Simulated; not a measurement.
# CH5ClOSi: single point in a Gaussian basis in Python

Wanted for CH5ClOSi: a single point in a Gaussian basis. SMILES: O[SiH2]CCl.

All numbers are computed with the Python package of the program. Level of theory: Hartree-Fock/def2-TZVPP.

**1. Starting point**

Bond lengths: O1–Si2 1.608 Å, Si2–C3 1.851 Å, C3–Cl4 1.685 Å, O1–H5 1.007 Å, Si2–H6 1.495 Å, Si2–H7 1.485 Å, C3–H8 1.095 Å, C3–H9 1.139 Å. Angles: O1–Si2–C3 114.4°, O1–Si2–H6 107.2°, O1–Si2–H7 106.6°, C3–Si2–H6 110.7°, C3–Si2–H7 111.1°, H6–Si2–H7 106.4°, Si2–O1–H5 118.2°, Si2–C3–Cl4 109.4°, Si2–C3–H8 109.8°, Si2–C3–H9 111.4°, Cl4–C3–H8 112.8°, Cl4–C3–H9 109.0°, H8–C3–H9 104.3°.

The script holds or builds the structure itself.

**2. Script**

The input, energy_ch5closi.py:

```python
import json

import dft as az


def main() -> None:
    mol = (
        az.Crystal.molecule()
        .atom("O", (-0.0751, 0.9482, -1.585))
        .atom("Si", (0.6622, 0.1066, -0.4304))
        .atom("C", (-0.3819, -0.2204, 1.0629))
        .atom("Cl", (-1.7907, -1.019, 0.5977))
        .atom("H", (-0.932, 0.5833, -1.967))
        .atom("H", (1.8985, 0.8585, -0.0557))
        .atom("H", (1.115, -1.1625, -1.0551))
        .atom("H", (-0.58, 0.7183, 1.5902))
        .atom("H", (0.1725, -0.8594, 1.8254))
    )

    calculation = (
        mol.calculation()
        .basis(gaussian="def2-TZVPP")
        .functional("HF")
    )
    print(calculation.to_yaml())
    out = calculation.run(threads=1)
    rep = out.report

    for key in ("converged", "free_energy_ev", "reference_energy_ev", "n_frozen", "n_occupied", "n_virtual"):
        print(f"{key:22s} {rep[key]}")
    with open("ch5closi.json", "w") as handle:
        json.dump({k: rep[k] for k in ("free_energy_ev", "reference_energy_ev", "n_occupied", "n_virtual")}, handle, indent=1)


if __name__ == "__main__":
    main()
```

**3. The run**

Run with:

```sh
> python energy_ch5closi.py
```

Output:

```text
crystal:
  periodic: [false, false, false]
  atoms:
    - { symbol: O, position_ang: [-0.0751, 0.9482, -1.585] }
    - { symbol: Si, position_ang: [0.6622, 0.1066, -0.4304] }
    - { symbol: C, position_ang: [-0.3819, -0.2204, 1.0629] }
    - { symbol: Cl, position_ang: [-1.7907, -1.019, 0.5977] }
    - { symbol: H, position_ang: [-0.932, 0.5833, -1.967] }
    - { symbol: H, position_ang: [1.8985, 0.8585, -0.0557] }
    - { symbol: H, position_ang: [1.115, -1.1625, -1.0551] }
    - { symbol: H, position_ang: [-0.58, 0.7183, 1.5902] }
    - { symbol: H, position_ang: [0.1725, -0.8594, 1.8254] }
basis:
  gaussian:
    orbitals: def2-TZVPP
hamiltonian:
  xc: hf

converged              True
free_energy_ev         -23515.71502167222
reference_energy_ev    -23515.71502167222
n_frozen               0
n_occupied             [25, 25]
n_virtual              [191, 191]
```

Run time: 3.8 s. Hardware: 1 thread of AMD EPYC 9B14 (Zen 4), shared host; peak memory 0.44 GiB.

File ch5closi.json afterwards:

```json
{
 "free_energy_ev": -23515.71502167222,
 "reference_energy_ev": -23515.71502167222,
 "n_occupied": [
  25,
  25
 ],
 "n_virtual": [
  191,
  191
 ]
}
```

**4. The run's own record**

The report of the run holds:

```tsv
item	value
SCF cycles in all	12
orbitals	216
total energy (eV)	-23515.71502
```

**5. The command-line twin**

Run from a file, the same calculation prints its log.

The input, input.yaml:

```yaml
crystal:
  periodic: [false, false, false]
  atoms:
    - { symbol: O, position_ang: [-0.0751, 0.9482, -1.585] }
    - { symbol: Si, position_ang: [0.6622, 0.1066, -0.4304] }
    - { symbol: C, position_ang: [-0.3819, -0.2204, 1.0629] }
    - { symbol: Cl, position_ang: [-1.7907, -1.019, 0.5977] }
    - { symbol: H, position_ang: [-0.932, 0.5833, -1.967] }
    - { symbol: H, position_ang: [1.8985, 0.8585, -0.0557] }
    - { symbol: H, position_ang: [1.115, -1.1625, -1.0551] }
    - { symbol: H, position_ang: [-0.58, 0.7183, 1.5902] }
    - { symbol: H, position_ang: [0.1725, -0.8594, 1.8254] }
basis:
  gaussian: { orbitals: def2-TZVPP }
hamiltonian:
  xc: hf
```

Run with:

```sh
> dft run input.yaml --threads 1 --pin off --max-ram 4096MiB --backend cpu --events-out ev --progress --plain --runs-dir out
```

Output:

```text
Warning: RAYON_NUM_THREADS=1 ignored (pool sized by the plan → 1); use --threads N
Engine: dft, x86_64-unknown-linux-gnu
Functional definition: HF
  exchange = exact_x
  correlation = 0
1408 factors; their error is unknown
mean field evaluation 1: about -23512.5498 eV, gradient 3.7e1 eV
mean field evaluation 2: about -23514.5869 eV, gradient 2.2e1 eV
mean field evaluation 4: about -23515.4169 eV, gradient 6.7e-1 eV
mean field evaluation 8: about -23515.7148 eV, gradient 4.4e-1 eV
mean field -23515.71502167 eV, -864.1865875223 hartree, gradient 1.6e-5 eV, S^2 0.000000; 0 other end points of the search recorded, 0 dependent functions left out
reference -23515.71502167 eV, -864.1865875223 hartree; 25, 25 occupied and 191, 191 virtual orbitals, 1408 factors
Total energy: -23515.71502167 eV, -864.1865875223 hartree
```

Run time: 2.7 s. Hardware: 1 thread of AMD EPYC 9B14 (Zen 4), shared host; peak memory 0.39 GiB.

Script and command line differ by 0.000 meV in the energy.

**6. Outcome**

| quantity | value |
| --- | --- |
| total energy | -23515.7150 eV |

What this shows: The run converged in 12 cycles with 216 orbitals. The geometry is a force-field or estimated start, not a minimum of this method, and the basis set is short of its limit.
